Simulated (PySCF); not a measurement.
# CH₂NSeSi radical: EPR parameters, part 2 of 2

PySCF 2.14.0. Atoms count from 0.

## Step 6: EPR parameters: PBE0/pcH-1 Se:dyall-v2z in methanol, spin–orbit

Job settings and geometry (Å):

```
{"job": {"kind": "hepr", "xc": "PBE0", "basis": {"default": "pcH-1", "Se": "dyall-v2z"}, "rel": "so", "c_scale": 1.1, "scf": {"guess": "atom"}, "solvent": "methanol"}, "charge": 0, "multiplicity": 2}
N     -2.196829    -1.137175    -0.320790
C     -1.320633    -0.373531    -0.293524
Si     0.111817     0.788215    -0.413730
Se     1.892191    -0.025063     0.730791
H     -0.275793     2.090779     0.199468
H      1.793316    -1.339764     0.075790
```

Level: PBE0/pcH-1 Se:dyall-v2z EPR parameters from three collinear SCF solutions, X2C with spin-orbit coupling, screened-nuclear two-electron part, Gaussian nuclei, IEF-PCM methanol.

The program printed:

```text
spin-free SCF
final grid: 57944 points
cycle   1  E = -2808.2180553270  dE = -4.114e+00  |g| = 1.359e+00  |ddm| = 1.818e+00
cycle   2  E = -2807.9658555562  dE =  2.522e-01  |g| = 9.843e-01  |ddm| = 1.314e+00
cycle   3  E = -2808.1667191123  dE = -2.009e-01  |g| = 7.587e-01  |ddm| = 1.183e+00
cycle   4  E = -2808.3927285136  dE = -2.260e-01  |g| = 1.943e-01  |ddm| = 4.562e-01
cycle   5  E = -2808.4062509727  dE = -1.352e-02  |g| = 5.501e-02  |ddm| = 1.477e-01
cycle   6  E = -2808.4076988861  dE = -1.448e-03  |g| = 8.972e-03  |ddm| = 4.376e-02
cycle   7  E = -2808.4077432501  dE = -4.436e-05  |g| = 3.152e-03  |ddm| = 1.225e-02
cycle   8  E = -2808.4077546093  dE = -1.136e-05  |g| = 8.864e-04  |ddm| = 6.533e-03
cycle   9  E = -2808.4077563623  dE = -1.753e-06  |g| = 4.969e-04  |ddm| = 3.247e-03
cycle  10  E = -2808.4077566641  dE = -3.019e-07  |g| = 3.082e-04  |ddm| = 9.258e-04
cycle  11  E = -2808.4077568132  dE = -1.491e-07  |g| = 1.177e-04  |ddm| = 6.868e-04
cycle  12  E = -2808.4077568647  dE = -5.149e-08  |g| = 5.297e-05  |ddm| = 4.550e-04
cycle  13  E = -2808.4077568740  dE = -9.266e-09  |g| = 2.455e-05  |ddm| = 1.738e-04
converged SCF energy = -2808.4077568740
two-component SCF, magnetisation along principal axis 1
cycle   1  E = -2808.3691360397  dE = -2.808e+03  |FDS-SDF| = 1.673e+01
cycle   2  E = -2808.4512653562  dE = -8.213e-02  |FDS-SDF| = 7.187e-02
cycle   3  E = -2808.4513382964  dE = -7.294e-05  |FDS-SDF| = 2.807e-03
cycle   4  E = -2808.4513431034  dE = -4.807e-06  |FDS-SDF| = 1.254e-03
cycle   5  E = -2808.4513437671  dE = -6.637e-07  |FDS-SDF| = 7.172e-04
cycle   6  E = -2808.4513440718  dE = -3.047e-07  |FDS-SDF| = 1.290e-04
cycle   7  E = -2808.4513441045  dE = -3.274e-08  |FDS-SDF| = 1.038e-04
cycle   8  E = -2808.4513441091  dE = -4.606e-09  |FDS-SDF| = 3.535e-05
converged, E = -2808.4513441091
two-component SCF, magnetisation along principal axis 2
cycle   1  E = -2808.3691360397  dE = -2.808e+03  |FDS-SDF| = 1.673e+01
cycle   2  E = -2808.4512654899  dE = -8.213e-02  |FDS-SDF| = 7.187e-02
cycle   3  E = -2808.4513384454  dE = -7.296e-05  |FDS-SDF| = 2.806e-03
cycle   4  E = -2808.4513432430  dE = -4.798e-06  |FDS-SDF| = 1.252e-03
cycle   5  E = -2808.4513439013  dE = -6.583e-07  |FDS-SDF| = 7.156e-04
cycle   6  E = -2808.4513442013  dE = -3.000e-07  |FDS-SDF| = 1.269e-04
cycle   7  E = -2808.4513442322  dE = -3.086e-08  |FDS-SDF| = 1.022e-04
cycle   8  E = -2808.4513442364  dE = -4.225e-09  |FDS-SDF| = 3.361e-05
converged, E = -2808.4513442364
two-component SCF, magnetisation along principal axis 3
cycle   1  E = -2808.3691360397  dE = -2.808e+03  |FDS-SDF| = 1.673e+01
cycle   2  E = -2808.4512655206  dE = -8.213e-02  |FDS-SDF| = 7.187e-02
cycle   3  E = -2808.4513385101  dE = -7.299e-05  |FDS-SDF| = 2.807e-03
cycle   4  E = -2808.4513433189  dE = -4.809e-06  |FDS-SDF| = 1.253e-03
cycle   5  E = -2808.4513439790  dE = -6.601e-07  |FDS-SDF| = 7.161e-04
cycle   6  E = -2808.4513442795  dE = -3.005e-07  |FDS-SDF| = 1.266e-04
cycle   7  E = -2808.4513443100  dE = -3.053e-08  |FDS-SDF| = 1.021e-04
cycle   8  E = -2808.4513443142  dE = -4.148e-09  |FDS-SDF| = 3.322e-05
converged, E = -2808.4513443142

g tensor 2.00001 2.00397 2.03876   isotropic 2.01425

Hyperfine (MHz)
atom isotope      a_iso        A1        A2        A3
  0    14N        2.65      -1.85      -1.54      11.35
  1    13C       45.31      36.80      43.52      55.60
  2   29Si     -617.39    -756.81    -550.45    -544.91
  3   77Se      -11.83    -124.06     -96.90     185.45
  4     1H       51.13      44.29      50.92      58.17
  5     1H        1.54      -2.15       0.75       6.02

Field gradients (au) and densities at the nuclei (bohr^-3)
atom        Vxx        Vyy        Vzz        centre      nuclear mean
  0 N      0.4586     0.5447    -1.0033        205.673        205.667
  1 C      0.2187     0.2237    -0.4425        126.458        126.455
  2 Si     0.1481     0.3068    -0.4549       1596.242       1598.679
  3 Se     1.0706     3.2389    -4.3095      34659.589      34617.169
  4 H     -0.0626    -0.0731     0.1357          0.412          0.412
  5 H     -0.0759    -0.1029     0.1788          0.386          0.386
without picture change
  3 Se                          -4.4221                     52581.738
```

It took 2 min on 1 thread of Arm Neoverse N1, shared host; peak memory 0.86 GiB.

The speed of light is scaled on purpose, to show how the size of relativistic effects follows it; these values describe no real molecule and stay out of the summary.

## Step 7: EPR parameters: KT2/pcH-1 Se:dyall-v2z (KT2; guess sap), spin–orbit

Job settings and geometry (Å):

```
{"job": {"kind": "hepr", "xc": "KT2", "basis": {"default": "pcH-1", "Se": "dyall-v2z"}, "rel": "so", "scf": {"guess": "sap"}}, "charge": 0, "multiplicity": 2}
N     -2.196829    -1.137175    -0.320790
C     -1.320633    -0.373531    -0.293524
Si     0.111817     0.788215    -0.413730
Se     1.892191    -0.025063     0.730791
H     -0.275793     2.090779     0.199468
H      1.793316    -1.339764     0.075790
```

Method: KT2/pcH-1 Se:dyall-v2z EPR parameters from three collinear SCF solutions, X2C with spin-orbit coupling, screened-nuclear two-electron part, Gaussian nuclei, gas phase.

The program printed:

```text
spin-free SCF
final grid: 57944 points
cycle   1  E = -2817.5348366494  dE =  2.059e+00  |g| = 6.975e+00  |ddm| = 5.082e+00
cycle   2  E = -2622.6280438516  dE =  1.949e+02  |g| = 1.490e+01  |ddm| = 1.225e+01
cycle   3  E = -2824.4113399070  dE = -2.018e+02  |g| = 4.886e+00  |ddm| = 1.145e+01
cycle   4  E = -2814.5441232811  dE =  9.867e+00  |g| = 2.883e+00  |ddm| = 7.315e+00
cycle   5  E = -2786.5362586285  dE =  2.801e+01  |g| = 6.132e+00  |ddm| = 1.387e+01
cycle   6  E = -2813.7270064553  dE = -2.719e+01  |g| = 4.055e+00  |ddm| = 9.236e+00
cycle   7  E = -2823.2241030014  dE = -9.497e+00  |g| = 2.447e+00  |ddm| = 1.441e+01
cycle   8  E = -2827.7611785866  dE = -4.537e+00  |g| = 4.830e-01  |ddm| = 2.123e+00
cycle   9  E = -2827.9048935326  dE = -1.437e-01  |g| = 2.728e-01  |ddm| = 9.893e-01
cycle  10  E = -2827.9173562800  dE = -1.246e-02  |g| = 2.590e-01  |ddm| = 6.760e-01
cycle  11  E = -2827.9542842802  dE = -3.693e-02  |g| = 1.158e-01  |ddm| = 3.124e-01
cycle  12  E = -2827.9598580180  dE = -5.574e-03  |g| = 5.172e-02  |ddm| = 1.133e-01
cycle  13  E = -2827.9611188206  dE = -1.261e-03  |g| = 1.199e-02  |ddm| = 4.859e-02
cycle  14  E = -2827.9612106222  dE = -9.180e-05  |g| = 2.237e-03  |ddm| = 1.655e-02
cycle  15  E = -2827.9612129600  dE = -2.338e-06  |g| = 1.166e-03  |ddm| = 3.238e-03
cycle  16  E = -2827.9612139210  dE = -9.610e-07  |g| = 3.145e-04  |ddm| = 1.710e-03
cycle  17  E = -2827.9612140572  dE = -1.362e-07  |g| = 1.423e-04  |ddm| = 6.712e-04
cycle  18  E = -2827.9612140926  dE = -3.540e-08  |g| = 9.449e-05  |ddm| = 3.531e-04
cycle  19  E = -2827.9612141034  dE = -1.075e-08  |g| = 7.718e-05  |ddm| = 2.152e-04
cycle  20  E = -2827.9612141073  dE = -3.904e-09  |g| = 2.968e-05  |ddm| = 1.428e-04
converged SCF energy = -2827.9612141073
two-component SCF, magnetisation along principal axis 1
cycle   1  E = -2827.9054088083  dE = -2.828e+03  |FDS-SDF| = 1.953e+01
cycle   2  E = -2828.0258661983  dE = -1.205e-01  |FDS-SDF| = 6.909e-03
cycle   3  E = -2828.0258661243  dE =  7.401e-08  |FDS-SDF| = 2.481e-03
cycle   4  E = -2828.0258659875  dE =  1.368e-07  |FDS-SDF| = 2.038e-03
cycle   5  E = -2828.0258663560  dE = -3.685e-07  |FDS-SDF| = 4.007e-04
cycle   6  E = -2828.0258664126  dE = -5.662e-08  |FDS-SDF| = 9.626e-05
cycle   7  E = -2828.0258664128  dE = -1.310e-10  |FDS-SDF| = 8.794e-05
converged, E = -2828.0258664128
two-component SCF, magnetisation along principal axis 2
cycle   1  E = -2827.9054088083  dE = -2.828e+03  |FDS-SDF| = 1.953e+01
cycle   2  E = -2828.0258667498  dE = -1.205e-01  |FDS-SDF| = 6.909e-03
cycle   3  E = -2828.0258666811  dE =  6.862e-08  |FDS-SDF| = 2.473e-03
cycle   4  E = -2828.0258665515  dE =  1.296e-07  |FDS-SDF| = 2.023e-03
cycle   5  E = -2828.0258669069  dE = -3.553e-07  |FDS-SDF| = 4.008e-04
cycle   6  E = -2828.0258669628  dE = -5.597e-08  |FDS-SDF| = 1.010e-04
cycle   7  E = -2828.0258669631  dE = -2.706e-10  |FDS-SDF| = 8.691e-05
converged, E = -2828.0258669631
two-component SCF, magnetisation along principal axis 3
cycle   1  E = -2827.9054088083  dE = -2.828e+03  |FDS-SDF| = 1.953e+01
cycle   2  E = -2828.0258668541  dE = -1.205e-01  |FDS-SDF| = 6.909e-03
cycle   3  E = -2828.0258667846  dE =  6.942e-08  |FDS-SDF| = 2.474e-03
cycle   4  E = -2828.0258666539  dE =  1.308e-07  |FDS-SDF| = 2.025e-03
cycle   5  E = -2828.0258670111  dE = -3.572e-07  |FDS-SDF| = 4.011e-04
cycle   6  E = -2828.0258670672  dE = -5.611e-08  |FDS-SDF| = 1.006e-04
cycle   7  E = -2828.0258670675  dE = -3.233e-10  |FDS-SDF| = 8.698e-05
converged, E = -2828.0258670675

g tensor 1.99831 2.00424 2.04839   isotropic 2.01698

Hyperfine (MHz)
atom isotope      a_iso        A1        A2        A3
  0    14N        1.84      -2.92      -2.59      11.02
  1    13C       39.08      32.38      36.15      48.71
  2   29Si     -600.85    -724.54    -541.41    -536.60
  3   77Se       -7.06    -125.83     -96.79     201.42
  4     1H       58.25      51.65      57.25      65.86
  5     1H        0.80      -3.14       0.01       5.53

Field gradients (au) and densities at the nuclei (bohr^-3)
atom        Vxx        Vyy        Vzz        centre      nuclear mean
  0 N      0.4875     0.5790    -1.0665        213.483        213.478
  1 C      0.1862     0.1951    -0.3813        131.985        131.983
  2 Si     0.0682     0.3234    -0.3917       1607.710       1610.552
  3 Se     0.9504     3.2928    -4.2431      37138.492      37086.061
  4 H     -0.0632    -0.0740     0.1373          0.438          0.438
  5 H     -0.0784    -0.1033     0.1817          0.414          0.414
without picture change
  3 Se                          -4.3765                     59320.921
```

Wall time 53 s (1 thread of Arm Neoverse N1, shared host); peak memory 0.77 GiB.

In short:

```tsv
quantity	value
g(iso)	2.0170
```

## Step 8: EPR parameters: HF/jorge-DZP (basis jorge-DZP; HF), spin–orbit

Job settings and geometry (Å):

```
{"job": {"kind": "hepr", "xc": "HF", "basis": "jorge-DZP", "rel": "so"}, "charge": 0, "multiplicity": 2}
N     -2.196829    -1.137175    -0.320790
C     -1.320633    -0.373531    -0.293524
Si     0.111817     0.788215    -0.413730
Se     1.892191    -0.025063     0.730791
H     -0.275793     2.090779     0.199468
H      1.793316    -1.339764     0.075790
```

With the program's defaults for keys left out, this is: HF/jorge-DZP EPR parameters from three collinear SCF solutions, X2C with spin-orbit coupling, screened-nuclear two-electron part, Gaussian nuclei, gas phase.

The program printed:

```text
spin-free SCF
final grid: 57944 points
cycle   1  E = -2808.4731862404  dE =  1.139e-01  |g| = 3.699e-01  |ddm| = 1.935e+00
cycle   2  E = -2808.5281881248  dE = -5.500e-02  |g| = 3.137e-01  |ddm| = 6.114e-01
cycle   3  E = -2808.5725315532  dE = -4.434e-02  |g| = 5.615e-02  |ddm| = 2.539e-01
cycle   4  E = -2808.5764358649  dE = -3.904e-03  |g| = 2.247e-02  |ddm| = 1.009e-01
cycle   5  E = -2808.5772158679  dE = -7.800e-04  |g| = 8.671e-03  |ddm| = 4.996e-02
cycle   6  E = -2808.5774144336  dE = -1.986e-04  |g| = 5.446e-03  |ddm| = 2.389e-02
cycle   7  E = -2808.5774856362  dE = -7.120e-05  |g| = 3.972e-03  |ddm| = 1.249e-02
cycle   8  E = -2808.5775468761  dE = -6.124e-05  |g| = 3.301e-03  |ddm| = 1.261e-02
cycle   9  E = -2808.5776092909  dE = -6.241e-05  |g| = 2.964e-03  |ddm| = 1.307e-02
cycle  10  E = -2808.5776823937  dE = -7.310e-05  |g| = 2.668e-03  |ddm| = 1.608e-02
cycle  11  E = -2808.5778119234  dE = -1.295e-04  |g| = 2.085e-03  |ddm| = 3.444e-02
cycle  12  E = -2808.5778865159  dE = -7.459e-05  |g| = 1.620e-03  |ddm| = 2.753e-02
cycle  13  E = -2808.5779256090  dE = -3.909e-05  |g| = 1.209e-03  |ddm| = 1.910e-02
cycle  14  E = -2808.5779493010  dE = -2.369e-05  |g| = 8.429e-04  |ddm| = 1.772e-02
cycle  15  E = -2808.5779585915  dE = -9.291e-06  |g| = 4.677e-04  |ddm| = 1.215e-02
cycle  16  E = -2808.5779602931  dE = -1.702e-06  |g| = 2.257e-04  |ddm| = 4.160e-03
cycle  17  E = -2808.5779606904  dE = -3.973e-07  |g| = 1.082e-04  |ddm| = 3.436e-03
cycle  18  E = -2808.5779607229  dE = -3.240e-08  |g| = 5.103e-05  |ddm| = 4.428e-04
cycle  19  E = -2808.5779607301  dE = -7.223e-09  |g| = 2.186e-05  |ddm| = 2.423e-04
converged SCF energy = -2808.5779607301
two-component SCF, magnetisation along principal axis 1
cycle   1  E = -2808.5258642702  dE = -2.809e+03  |FDS-SDF| = 4.361e+00
cycle   2  E = -2808.5940199678  dE = -6.816e-02  |FDS-SDF| = 2.723e-01
cycle   3  E = -2808.5946147444  dE = -5.948e-04  |FDS-SDF| = 1.251e-02
cycle   4  E = -2808.5946585452  dE = -4.380e-05  |FDS-SDF| = 4.286e-03
cycle   5  E = -2808.5946781979  dE = -1.965e-05  |FDS-SDF| = 2.012e-03
cycle   6  E = -2808.5946847827  dE = -6.585e-06  |FDS-SDF| = 7.490e-04
cycle   7  E = -2808.5946855071  dE = -7.244e-07  |FDS-SDF| = 3.768e-04
cycle   8  E = -2808.5946857211  dE = -2.140e-07  |FDS-SDF| = 2.087e-04
cycle   9  E = -2808.5946858070  dE = -8.586e-08  |FDS-SDF| = 1.313e-04
cycle  10  E = -2808.5946858365  dE = -2.951e-08  |FDS-SDF| = 1.144e-04
cycle  11  E = -2808.5946858840  dE = -4.753e-08  |FDS-SDF| = 9.283e-05
cycle  12  E = -2808.5946859204  dE = -3.642e-08  |FDS-SDF| = 7.819e-05
cycle  13  E = -2808.5946859489  dE = -2.846e-08  |FDS-SDF| = 6.685e-05
converged, E = -2808.5946859489
two-component SCF, magnetisation along principal axis 2
cycle   1  E = -2808.5258642702  dE = -2.809e+03  |FDS-SDF| = 4.361e+00
cycle   2  E = -2808.5940200113  dE = -6.816e-02  |FDS-SDF| = 2.723e-01
cycle   3  E = -2808.5946147746  dE = -5.948e-04  |FDS-SDF| = 1.251e-02
cycle   4  E = -2808.5946585072  dE = -4.373e-05  |FDS-SDF| = 4.279e-03
cycle   5  E = -2808.5946780472  dE = -1.954e-05  |FDS-SDF| = 1.999e-03
cycle   6  E = -2808.5946845125  dE = -6.465e-06  |FDS-SDF| = 7.336e-04
cycle   7  E = -2808.5946852010  dE = -6.885e-07  |FDS-SDF| = 3.604e-04
cycle   8  E = -2808.5946853949  dE = -1.939e-07  |FDS-SDF| = 1.914e-04
cycle   9  E = -2808.5946854653  dE = -7.041e-08  |FDS-SDF| = 1.092e-04
cycle  10  E = -2808.5946854848  dE = -1.948e-08  |FDS-SDF| = 9.285e-05
cycle  11  E = -2808.5946855118  dE = -2.696e-08  |FDS-SDF| = 7.553e-05
converged, E = -2808.5946855118
two-component SCF, magnetisation along principal axis 3
cycle   1  E = -2808.5258642702  dE = -2.809e+03  |FDS-SDF| = 4.361e+00
cycle   2  E = -2808.5940200445  dE = -6.816e-02  |FDS-SDF| = 2.723e-01
cycle   3  E = -2808.5946148753  dE = -5.948e-04  |FDS-SDF| = 1.251e-02
cycle   4  E = -2808.5946586748  dE = -4.380e-05  |FDS-SDF| = 4.284e-03
cycle   5  E = -2808.5946782775  dE = -1.960e-05  |FDS-SDF| = 2.003e-03
cycle   6  E = -2808.5946847712  dE = -6.494e-06  |FDS-SDF| = 7.325e-04
cycle   7  E = -2808.5946854560  dE = -6.848e-07  |FDS-SDF| = 3.570e-04
cycle   8  E = -2808.5946856443  dE = -1.884e-07  |FDS-SDF| = 1.885e-04
cycle   9  E = -2808.5946857120  dE = -6.766e-08  |FDS-SDF| = 1.083e-04
cycle  10  E = -2808.5946857313  dE = -1.931e-08  |FDS-SDF| = 9.223e-05
cycle  11  E = -2808.5946857580  dE = -2.673e-08  |FDS-SDF| = 7.567e-05
converged, E = -2808.5946857580

g tensor 2.00162 2.00232 2.03152   isotropic 2.01182

Hyperfine (MHz)
atom isotope      a_iso        A1        A2        A3
  0    14N       18.13       0.91      19.06      34.41
  1    13C      -21.26     -48.27     -31.09      15.58
  2   29Si     -792.80    -942.79    -722.18    -713.43
  3   77Se       31.17     -54.88     -20.24     168.64
  4     1H       33.63      25.78      32.83      42.29
  5     1H       -3.84      -6.60      -5.07       0.16

Field gradients (au) and densities at the nuclei (bohr^-3)
atom        Vxx        Vyy        Vzz        centre      nuclear mean
  0 N      0.5105     0.5565    -1.0669        196.252        196.251
  1 C      0.1824     0.1842    -0.3666        120.602        120.602
  2 Si     0.1294     0.2937    -0.4231       1634.836       1634.813
  3 Se     0.9812     3.9072    -4.8883      24124.433      24131.938
  4 H     -0.0751    -0.0847     0.1598          0.339          0.339
  5 H     -0.0868    -0.1161     0.2030          0.336          0.336
without picture change
  3 Se                          -5.0281                     32244.554
```

It took 50 s on 1 thread of Arm Neoverse N1, shared host; peak memory 0.6 GiB.

From this job:

```tsv
quantity	value
g(iso)	2.0118
```

## Step 9: EPR parameters: BHandHLYP/pcH-1 Se:dyall-v2z (conv 1e-07), spin–orbit

Settings changed since step 8:

```diff
@@ -1,2 +1,2 @@
-{"job": {"kind": "hepr", "xc": "HF", "basis": "jorge-DZP", "rel": "so"}, "charge": 0, "multiplicity": 2}
+{"job": {"kind": "hepr", "xc": "BHandHLYP", "basis": {"default": "pcH-1", "Se": "dyall-v2z"}, "rel": "so", "scf": {"conv": 1e-07}}, "charge": 0, "multiplicity": 2}
 N     -2.196829    -1.137175    -0.320790
```

With the program's defaults for keys left out, this is: BHandHLYP/pcH-1 Se:dyall-v2z EPR parameters from three collinear SCF solutions, X2C with spin-orbit coupling, screened-nuclear two-electron part, Gaussian nuclei, gas phase.

The program printed:

```text
spin-free SCF
final grid: 57944 points
cycle   1  E = -2813.9013627306  dE =  2.402e-01  |g| = 3.099e-01  |ddm| = 1.674e+00
cycle   2  E = -2813.8398489900  dE =  6.151e-02  |g| = 5.152e-01  |ddm| = 6.211e-01
cycle   3  E = -2813.9632261975  dE = -1.234e-01  |g| = 4.812e-02  |ddm| = 3.322e-01
cycle   4  E = -2813.9645790381  dE = -1.353e-03  |g| = 2.466e-02  |ddm| = 6.974e-02
cycle   5  E = -2813.9649697302  dE = -3.907e-04  |g| = 8.068e-03  |ddm| = 3.349e-02
cycle   6  E = -2813.9650071954  dE = -3.747e-05  |g| = 3.528e-03  |ddm| = 9.170e-03
cycle   7  E = -2813.9650219345  dE = -1.474e-05  |g| = 1.235e-03  |ddm| = 6.933e-03
cycle   8  E = -2813.9650273645  dE = -5.430e-06  |g| = 7.372e-04  |ddm| = 4.152e-03
cycle   9  E = -2813.9650296175  dE = -2.253e-06  |g| = 4.613e-04  |ddm| = 2.485e-03
cycle  10  E = -2813.9650306740  dE = -1.057e-06  |g| = 2.531e-04  |ddm| = 1.888e-03
cycle  11  E = -2813.9650310065  dE = -3.325e-07  |g| = 1.488e-04  |ddm| = 1.128e-03
cycle  12  E = -2813.9650310835  dE = -7.702e-08  |g| = 7.542e-05  |ddm| = 5.558e-04
converged SCF energy = -2813.9650310835
two-component SCF, magnetisation along principal axis 1
cycle   1  E = -2813.9096167424  dE = -2.814e+03  |FDS-SDF| = 1.944e+01
cycle   2  E = -2814.0290598101  dE = -1.194e-01  |FDS-SDF| = 1.709e-01
cycle   3  E = -2814.0293648798  dE = -3.051e-04  |FDS-SDF| = 9.601e-03
cycle   4  E = -2814.0293923025  dE = -2.742e-05  |FDS-SDF| = 2.600e-03
cycle   5  E = -2814.0294003455  dE = -8.043e-06  |FDS-SDF| = 1.605e-03
cycle   6  E = -2814.0294022813  dE = -1.936e-06  |FDS-SDF| = 7.210e-04
cycle   7  E = -2814.0294031988  dE = -9.175e-07  |FDS-SDF| = 2.770e-04
cycle   8  E = -2814.0294032562  dE = -5.744e-08  |FDS-SDF| = 1.553e-04
converged, E = -2814.0294032562
two-component SCF, magnetisation along principal axis 2
cycle   1  E = -2813.9096167424  dE = -2.814e+03  |FDS-SDF| = 1.944e+01
cycle   2  E = -2814.0290598783  dE = -1.194e-01  |FDS-SDF| = 1.709e-01
cycle   3  E = -2814.0293649177  dE = -3.050e-04  |FDS-SDF| = 9.599e-03
cycle   4  E = -2814.0293922681  dE = -2.735e-05  |FDS-SDF| = 2.594e-03
cycle   5  E = -2814.0294002426  dE = -7.974e-06  |FDS-SDF| = 1.599e-03
cycle   6  E = -2814.0294021444  dE = -1.902e-06  |FDS-SDF| = 7.129e-04
cycle   7  E = -2814.0294030334  dE = -8.890e-07  |FDS-SDF| = 2.721e-04
cycle   8  E = -2814.0294030876  dE = -5.416e-08  |FDS-SDF| = 1.499e-04
converged, E = -2814.0294030876
two-component SCF, magnetisation along principal axis 3
cycle   1  E = -2813.9096167424  dE = -2.814e+03  |FDS-SDF| = 1.944e+01
cycle   2  E = -2814.0290599073  dE = -1.194e-01  |FDS-SDF| = 1.709e-01
cycle   3  E = -2814.0293650029  dE = -3.051e-04  |FDS-SDF| = 9.600e-03
cycle   4  E = -2814.0293923886  dE = -2.739e-05  |FDS-SDF| = 2.595e-03
cycle   5  E = -2814.0294003759  dE = -7.987e-06  |FDS-SDF| = 1.599e-03
cycle   6  E = -2814.0294022773  dE = -1.901e-06  |FDS-SDF| = 7.117e-04
cycle   7  E = -2814.0294031598  dE = -8.825e-07  |FDS-SDF| = 2.700e-04
cycle   8  E = -2814.0294032121  dE = -5.231e-08  |FDS-SDF| = 1.471e-04
converged, E = -2814.0294032121

g tensor 1.99894 2.00273 2.04377   isotropic 2.01515

Hyperfine (MHz)
atom isotope      a_iso        A1        A2        A3
  0    14N        4.47      -0.79      -0.07      14.28
  1    13C       50.17      38.53      49.07      62.90
  2   29Si     -682.14    -831.26    -611.18    -603.97
  3   77Se        6.41    -111.95     -80.94     212.14
  4     1H       72.18      65.30      71.92      79.32
  5     1H        2.85      -0.83       2.47       6.92

Field gradients (au) and densities at the nuclei (bohr^-3)
atom        Vxx        Vyy        Vzz        centre      nuclear mean
  0 N      0.5521     0.6227    -1.1748        206.001        205.995
  1 C      0.2202     0.2340    -0.4541        126.543        126.541
  2 Si     0.1022     0.3226    -0.4248       1581.002       1583.796
  3 Se     1.0101     3.7898    -4.7999      36583.528      36535.300
  4 H     -0.0626    -0.0733     0.1359          0.424          0.424
  5 H     -0.0769    -0.1051     0.1819          0.397          0.397
without picture change
  3 Se                          -4.9522                     58313.997
```

It took 1.9 min on 1 thread of Arm Neoverse N1, shared host; peak memory 0.84 GiB.

In short:

```tsv
quantity	value
g(iso)	2.0152
```

## Step 10: What came out

The summary covers parts 1 to 2.

| quantity | value |
| --- | --- |
| point group | C1 |
| rotational constants (main isotopes) | 10.54, 1.54, 1.37 GHz |
| g(iso) (step 4, PBE0/cc-pVDZ Se:x2c-TZVPall-s, spin–orbit) | 2.0153 |
| a(iso) (step 4, PBE0/cc-pVDZ Se:x2c-TZVPall-s, spin–orbit) | 29Si Si2 -550.1, 1H H4 47.8, 13C C1 35.6 MHz |
| g(iso) (step 7, KT2/pcH-1 Se:dyall-v2z (KT2; guess sap), spin–orbit) | 2.0170 |
| a(iso) (step 7, KT2/pcH-1 Se:dyall-v2z (KT2; guess sap), spin–orbit) | 29Si Si2 -600.9, 1H H4 58.2, 13C C1 39.1 MHz |
| g(iso) (step 8, HF/jorge-DZP (basis jorge-DZP; HF), spin–orbit) | 2.0118 |
| a(iso) (step 8, HF/jorge-DZP (basis jorge-DZP; HF), spin–orbit) | 29Si Si2 -792.8, 1H H4 33.6, 77Se Se3 31.2 MHz |
| g(iso) (step 9, BHandHLYP/pcH-1 Se:dyall-v2z (conv 1e-07), spin–orbit) | 2.0152 |
| a(iso) (step 9, BHandHLYP/pcH-1 Se:dyall-v2z (conv 1e-07), spin–orbit) | 29Si Si2 -682.1, 1H H4 72.2, 13C C1 50.2 MHz |
| runs | 0 failed, 1 ended on unsound input |

**Reading.** Over 6 steps the energy fell by 0.045 eV; of the close pairs, Si2–H4 changed most, 1.459 to 1.491 Å. No frequency check was run at this level, so the end point may be a saddle.
